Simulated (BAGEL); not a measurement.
# C5H4O2 (Pyranone) at HF/STO-3G (density fitting with cc-pvqz-jkfit)

What is the vertical singlet–triplet gap of C5H4O2 (Pyranone) at HF/STO-3G (density fitting with cc-pvqz-jkfit)? 

The results are computed with BAGEL 1.2.2.

**1. Starting point**

C5H4O2 has 11 atoms, charge 0, and is taken as a singlet. As SMILES, `O=c1ccocc1`. The shape is that of a PBE0-D4/def2-TZVP optimisation.

Bond lengths: O1–C2 1.218 Å, C2–C3 1.460 Å, C3–C4 1.338 Å, C4–O5 1.346 Å, O5–C6 1.346 Å, C2–C7 1.460 Å, C6–C7 1.338 Å, C3–H8 1.082 Å, C4–H9 1.082 Å, C6–H10 1.082 Å, C7–H11 1.082 Å. Some angles: O1–C2–C3 123.7°, O1–C2–C7 123.7°, C3–C2–C7 112.6°, C2–C3–C4 121.0°, C3–C4–O5 123.8°, C4–O5–C6 117.7°, O5–C6–C7 123.8°, C2–C7–C6 121.0°, C2–C3–H8 119.1°, C4–C3–H8 119.9°.

**2. The energy at HF/STO-3G (density fitting with cc-pvqz-jkfit)**

input.json

```json
{ "bagel": [

{
  "title": "molecule",
  "basis": "sto-3g",
  "df_basis": "cc-pvqz-jkfit",
  "angstrom": true,
  "geometry": [
    { "atom": "O", "xyz": [       0.368290,      -2.405260,      -0.429530 ] },
    { "atom": "C", "xyz": [       0.186680,      -1.219280,      -0.217740 ] },
    { "atom": "C", "xyz": [      -0.411980,      -0.697700,       1.007220 ] },
    { "atom": "C", "xyz": [      -0.586430,       0.616770,       1.183530 ] },
    { "atom": "O", "xyz": [      -0.236930,       1.547640,       0.276390 ] },
    { "atom": "C", "xyz": [       0.320100,       1.122810,      -0.872880 ] },
    { "atom": "C", "xyz": [       0.543900,      -0.164110,      -1.161140 ] },
    { "atom": "H", "xyz": [      -0.716800,      -1.391090,       1.780000 ] },
    { "atom": "H", "xyz": [      -1.022260,       1.071150,       2.063720 ] },
    { "atom": "H", "xyz": [       0.559130,       1.953880,      -1.523490 ] },
    { "atom": "H", "xyz": [       0.996320,      -0.434820,      -2.106090 ] }
  ]
},

{ "title": "hf" },

{ "title": "print", "file": "orbitals.molden", "orbitals": true }

]}
```

Run with:

```console
$ BAGEL_NUM_THREADS=1 BAGEL input.json > input.out
```

The program printed:

```text
* using 1 threads per process

  ===============================================================
  ===============================================================

  *** Geometry ***

  { "atom" : "O", "xyz" : [      0.695967,     -4.545283,     -0.811694 ] },
  { "atom" : "C", "xyz" : [      0.352774,     -2.304105,     -0.411469 ] },
  { "atom" : "C", "xyz" : [     -0.778529,     -1.318462,      1.903370 ] },
  { "atom" : "C", "xyz" : [     -1.108192,      1.165526,      2.236548 ] },
  { "atom" : "O", "xyz" : [     -0.447733,      2.924616,      0.522301 ] },
  { "atom" : "C", "xyz" : [      0.604901,      2.121803,     -1.649504 ] },
  { "atom" : "C", "xyz" : [      1.027822,     -0.310123,     -2.194237 ] },
  { "atom" : "H", "xyz" : [     -1.354556,     -2.628779,      3.363713 ] },
  { "atom" : "H", "xyz" : [     -1.931791,      2.024180,      3.899866 ] },
  { "atom" : "H", "xyz" : [      1.056603,      3.692298,     -2.878979 ] },
  { "atom" : "H", "xyz" : [      1.882772,     -0.821691,     -3.979933 ] },

  Number of auxiliary basis functions:      946

  Since a DF basis is specified, we compute 2- and 3-index integrals:
    o Being stored without compression. Storage requirement is 0.012 GB

  Number of basis functions:       39
  Number of electrons      :       50

    * METHOD: MOLECULE                             1.14

  *** RHF ***

  === Nuclear Repulsion ===
   275.7750548092

      * DIIS with orbital gradients will be used.

  === RHF iteration (sto-3g) ===
      0       -336.74860932          0.01905007           0.12
      1       -336.87805232          0.01451351           0.11
      2       -336.96304209          0.00169632           0.11
      3       -336.96613252          0.00069043           0.11
      4       -336.96659311          0.00028764           0.11
      5       -336.96670930          0.00011663           0.11
      6       -336.96671922          0.00005481           0.11
      7       -336.96672167          0.00000825           0.11
      8       -336.96672173          0.00000328           0.11
      9       -336.96672174          0.00000116           0.11
     10       -336.96672174          0.00000027           0.11
     11       -336.96672174          0.00000011           0.11
     12       -336.96672174          0.00000004           0.11
     13       -336.96672174          0.00000002           0.11
     14       -336.96672174          0.00000001           0.11
    * SCF iteration converged.

    * Permanent dipole moment:
           (    0.148692,    -0.971067,    -0.173409) a.u.

    * METHOD: HF                                   1.92

    * METHOD: PRINT                                0.00

  ===============================================================
```

It took 3.3 s on 1 thread of Arm Neoverse V2, shared host; peak memory 0.11 GiB.

**3. The triplet at the same level**

calc.json

```json
{ "bagel" : [

{
  "title" : "molecule",
  "basis" : "sto-3g",
  "df_basis" : "cc-pvqz-jkfit",
  "angstrom" : true,
  "geometry" : [
    { "atom" : "O", "xyz" : [       0.368290,      -2.405260,      -0.429530 ] },
    { "atom" : "C", "xyz" : [       0.186680,      -1.219280,      -0.217740 ] },
    { "atom" : "C", "xyz" : [      -0.411980,      -0.697700,       1.007220 ] },
    { "atom" : "C", "xyz" : [      -0.586430,       0.616770,       1.183530 ] },
    { "atom" : "O", "xyz" : [      -0.236930,       1.547640,       0.276390 ] },
    { "atom" : "C", "xyz" : [       0.320100,       1.122810,      -0.872880 ] },
    { "atom" : "C", "xyz" : [       0.543900,      -0.164110,      -1.161140 ] },
    { "atom" : "H", "xyz" : [      -0.716800,      -1.391090,       1.780000 ] },
    { "atom" : "H", "xyz" : [      -1.022260,       1.071150,       2.063720 ] },
    { "atom" : "H", "xyz" : [       0.559130,       1.953880,      -1.523490 ] },
    { "atom" : "H", "xyz" : [       0.996320,      -0.434820,      -2.106090 ] }
  ]
},

{
  "title" : "uhf",
  "nopen" : 2
},

{
  "title" : "print",
  "file" : "orbitals.molden",
  "orbitals" : true
}

]}
```

Run with:

```console
$ BAGEL_NUM_THREADS=1 BAGEL calc.json > calc.out
```

The program printed:

```text
* using 1 threads per process

  ===============================================================
  ===============================================================

  *** Geometry ***

  { "atom" : "O", "xyz" : [      0.695967,     -4.545283,     -0.811694 ] },
  { "atom" : "C", "xyz" : [      0.352774,     -2.304105,     -0.411469 ] },
  { "atom" : "C", "xyz" : [     -0.778529,     -1.318462,      1.903370 ] },
  { "atom" : "C", "xyz" : [     -1.108192,      1.165526,      2.236548 ] },
  { "atom" : "O", "xyz" : [     -0.447733,      2.924616,      0.522301 ] },
  { "atom" : "C", "xyz" : [      0.604901,      2.121803,     -1.649504 ] },
  { "atom" : "C", "xyz" : [      1.027822,     -0.310123,     -2.194237 ] },
  { "atom" : "H", "xyz" : [     -1.354556,     -2.628779,      3.363713 ] },
  { "atom" : "H", "xyz" : [     -1.931791,      2.024180,      3.899866 ] },
  { "atom" : "H", "xyz" : [      1.056603,      3.692298,     -2.878979 ] },
  { "atom" : "H", "xyz" : [      1.882772,     -0.821691,     -3.979933 ] },

  Number of auxiliary basis functions:      946

  Since a DF basis is specified, we compute 2- and 3-index integrals:
    o Being stored without compression. Storage requirement is 0.012 GB

  Number of basis functions:       39
  Number of electrons      :       50

    * METHOD: MOLECULE                             1.13

  *** Open-shell HF ***

  === Nuclear Repulsion ===
   275.7750548092

      * DIIS with orbital gradients will be used.

  === UHF iteration (sto-3g) ===
      0       -336.61538976          0.03300975           0.23
      1       -336.77352309          0.01843086           0.22
      2       -336.83159364          0.00855541           0.22
      3       -336.84809579          0.00404539           0.22
      4       -336.85945503          0.00132452           0.23
      5       -336.86199704          0.00096412           0.24
      6       -336.86395187          0.00094603           0.23
      7       -336.86483692          0.00092497           0.23
      8       -336.86893351          0.00093867           0.23
      9       -336.86886634          0.00090461           0.23
[... 16 lines of this table left out ...]
     26       -336.87796972          0.00000005           0.23
     27       -336.87796972          0.00000004           0.23
     28       -336.87796972          0.00000002           0.23
     29       -336.87796972          0.00000001           0.23
    * SCF iteration converged.

    * S^2 (UHF) is 2.4066

    * Permanent dipole moment:
           (    0.037604,    -0.245496,    -0.043835) a.u.

    * METHOD: UHF                                  7.03

    * METHOD: PRINT                                0.00

  ===============================================================
```

Run time: 8.4 s. Hardware: 1 thread of Arm Neoverse V2, shared host; peak memory 0.11 GiB.

**4. What came out**

At HF/STO-3G (density fitting with cc-pvqz-jkfit):

```
                                        quantity          value
                           singlet: total energy  -336.96672 Eh
                          singlet: dipole moment         2.54 D
                            singlet: HOMO energy       -6.84 eV
                            singlet: LUMO energy        6.26 eV
                          singlet: HOMO–LUMO gap       13.10 eV
                           triplet: total energy  -336.87797 Eh
                          triplet: dipole moment         0.64 D
                                   triplet: ⟨S²⟩          2.407
vertical energy of the triplet above the singlet       2.415 eV
```

What this shows: At this shape the triplet lies 2.42 eV (56 kcal/mol) above the singlet. In a minimal basis such a difference can be off by several eV, whatever the method. ⟨S²⟩ (triplet) is 2.41 where a pure triplet has 2.00: the reference is spin-contaminated.
